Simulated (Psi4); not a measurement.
**B2PLYP/6-31G(d) (density fitting, density fitting for correlation, spherical functions, sweep point 4) run of CuF (fluorocopper)**

Aim: the vertical ionisation energy of CuF (fluorocopper) at B2PLYP/6-31G* (density fitting, density fitting for correlation, spherical functions, sweep point 4), from 2 runs. 

The results are computed with Psi4 1.11.

4 further runs of the same task are left out: 4 set aside as unsound or not needed. Runs told in other sessions of the task aren't counted.

## 1. The molecule

CuF: 2 atoms, total charge 0, spin state singlet. As SMILES, `[F][Cu]`. The shape is that of a PBE0-D4/def2-TZVP optimisation.

Bond lengths: F1–Cu2 1.765 Å.

## 2. The energy at B2PLYP/6-31G(d) (density fitting, density fitting for correlation, spherical functions, sweep point 4)

cuf.dat

```
memory 1.6 GB

molecule {
  0 1
  F      0.751010    -0.268940     0.377080
  Cu    -0.751010     0.268940    -0.377080
  symmetry c1
}

set globals {
  basis 6-31G*
  puream true
  scf_type df
  num_frozen_docc 6
  dft_radial_points 50
  dft_spherical_points 194
}

energy('b2plyp')
print_variables()
```

Run with:

```sh
$ psi4 -i cuf.dat -o cuf.out -n 1
```

cuf.out:

```text
[...]
  Running in c1 symmetry.
[...]
  Nuclear repulsion =   78.265944935116750
[...]
  Multiplicity = 1
[...]
  Nalpha       = 19
  Nbeta        = 19
[...]
    Number of basis functions: 48
[...]
   @DF-RKS iter   1: -1737.28160978916867   -9.76399e-01   6.22560e-02 ADIIS/DIIS
[...]
   @DF-RKS iter  11: -1739.44276322836345   -1.40581e-08   5.66771e-07 DIIS
[...]
    Orbital Energies [Eh]
    ---------------------
    Doubly Occupied:
       1A   -325.402167     2A    -39.644868     3A    -34.685611
       4A    -34.679857     5A    -34.679857     6A    -25.233557
       7A     -4.588731     8A     -3.018078     9A     -3.000507
      10A     -3.000507    11A     -1.184171    12A     -0.423966
      13A     -0.405317    14A     -0.405317    15A     -0.338937
      16A     -0.338937    17A     -0.329876    18A     -0.329876
      19A     -0.275236
[...]
  @DF-RKS Final Energy: -1739.44276322836345
   => Energetics <=
    Nuclear Repulsion Energy =             78.2659449351167495
    One-Electron Energy =               -2585.2366559506722297
    Two-Electron Energy =                 804.6036237844937204
    DFT Exchange-Correlation Energy =     -37.0756759973015662
    Empirical Dispersion Energy =           0.0000000000000000
    VV10 Nonlocal Energy =                  0.0000000000000000
    Total Energy =                      -1739.4427632283632192
[...]
 Multipole Moments:
 ------------------------------------------------------------------------------------
     Multipole            Electronic (a.u.)      Nuclear  (a.u.)        Total (a.u.)
 ------------------------------------------------------------------------------------
 L = 1.  Multiply by 2.5417464519 to convert [e a0] to [Debye]
 Dipole X            :          0.0000000           -0.0000000            0.0000000
 Dipole Y            :          0.0000000            0.0000000            0.0000000
 Dipole Z            :         -2.6021996            0.6273555           -1.9748442
 Magnitude           :                                                    1.9748442
[...]
```

Wall time 2.2 s (1 thread of Intel Xeon at 2.60GHz (Ice Lake), shared host); peak memory 0.24 GiB.

## 3. The doublet cation at the same level

cuf.inp

```
memory 1600 MB

molecule {
  1 2
  F      0.751010    -0.268940     0.377080
  Cu    -0.751010     0.268940    -0.377080
  symmetry c1
}

set basis 6-31G*
set reference uks
set puream true
set scf_type df
set num_frozen_docc 6
set dft_radial_points 50
set dft_spherical_points 194
set maxiter 100

e, wfn = energy('b2plyp', return_wfn=True)
```

Run with:

```sh
$ psi4 cuf.inp cuf.out -n 1
```

cuf.out:

```text
[...]
  Running in c1 symmetry.
[...]
  Nuclear repulsion =   78.265944935116750
[...]
  Multiplicity = 2
[...]
  Nalpha       = 19
  Nbeta        = 18
[...]
    Number of basis functions: 48
[...]
   @DF-UKS iter   1: -1736.76382567351129   -4.58615e-01   6.35284e-02 DIIS/ADIIS
[...]
   @DF-UKS iter  15: -1739.13059752892696   -5.16457e-09   5.14187e-07 DIIS
[...]
   @S^2 Observed:                7.514446114E-01
[...]
    Orbital Energies [Eh]
    ---------------------
    Alpha Occupied:
       1A   -325.955011     2A    -40.215701     3A    -35.265403
       4A    -35.262774     5A    -35.224137     6A    -25.539295
       7A     -5.163018     8A     -3.607617     9A     -3.604655
      10A     -3.527121    11A     -1.489157    12A     -0.960412
      13A     -0.916615    14A     -0.883051    15A     -0.881196
      16A     -0.870272    17A     -0.686745    18A     -0.678986
      19A     -0.667424
    Alpha Virtual:
      20A     -0.372331    21A     -0.200622    22A     -0.192923
      23A     -0.111309    24A     -0.047597    25A      0.023238
[...]
  @DF-UKS Final Energy: -1739.13059752892696
   => Energetics <=
    Nuclear Repulsion Energy =             78.2659449351167495
    One-Electron Energy =               -2567.4532800464157845
    Two-Electron Energy =                 786.9066032843915082
    DFT Exchange-Correlation Energy =     -36.8498657020193434
    Empirical Dispersion Energy =           0.0000000000000000
    VV10 Nonlocal Energy =                  0.0000000000000000
    Total Energy =                      -1739.1305975289267280
  UHF NO Occupations:
  HONO-2 :   17  A 1.9999091
  HONO-1 :   18  A 1.9994952
[...]
 Multipole Moments:
 ------------------------------------------------------------------------------------
     Multipole            Electronic (a.u.)      Nuclear  (a.u.)        Total (a.u.)
 ------------------------------------------------------------------------------------
 L = 1.  Multiply by 2.5417464519 to convert [e a0] to [Debye]
 Dipole X            :         -0.0000000           -0.0000000           -0.0000000
 Dipole Y            :         -0.0000000            0.0000000           -0.0000000
 Dipole Z            :         -3.1612800            0.6273555           -2.5339245
 Magnitude           :                                                    2.5339245
[...]
```

Wall time 2.7 s (1 thread of Intel Xeon at 2.60GHz (Ice Lake), shared host); peak memory 0.24 GiB.

## 4. What came out

At B2PLYP/6-31G* (density fitting, density fitting for correlation, spherical functions, sweep point 4), 6 core orbitals frozen:

| quantity | value |
| --- | --- |
| singlet CuF: total energy | -1739.62165 Eh |
| singlet CuF: HOMO energy (SCF part's orbitals) | -7.49 eV |
| singlet CuF: LUMO energy (SCF part's orbitals) | -1.51 eV |
| singlet CuF: HOMO–LUMO gap (SCF part's orbitals) | 5.98 eV |
| doublet cation: total energy | -1739.27755 Eh |
| doublet cation: HOMO energy (SCF part's orbitals) (highest over α and β) | -17.92 eV |
| doublet cation: LUMO energy (SCF part's orbitals) (lowest over α and β) | -10.13 eV |
| doublet cation: ⟨S²⟩ | 0.751 |
| vertical ionisation energy (to the doublet cation) | 9.363 eV |

Removing an electron at fixed nuclei costs 9.36 eV (903 kJ/mol). The negative HOMO energy of the first species, 7.49 eV, lies 1.87 eV below that difference.
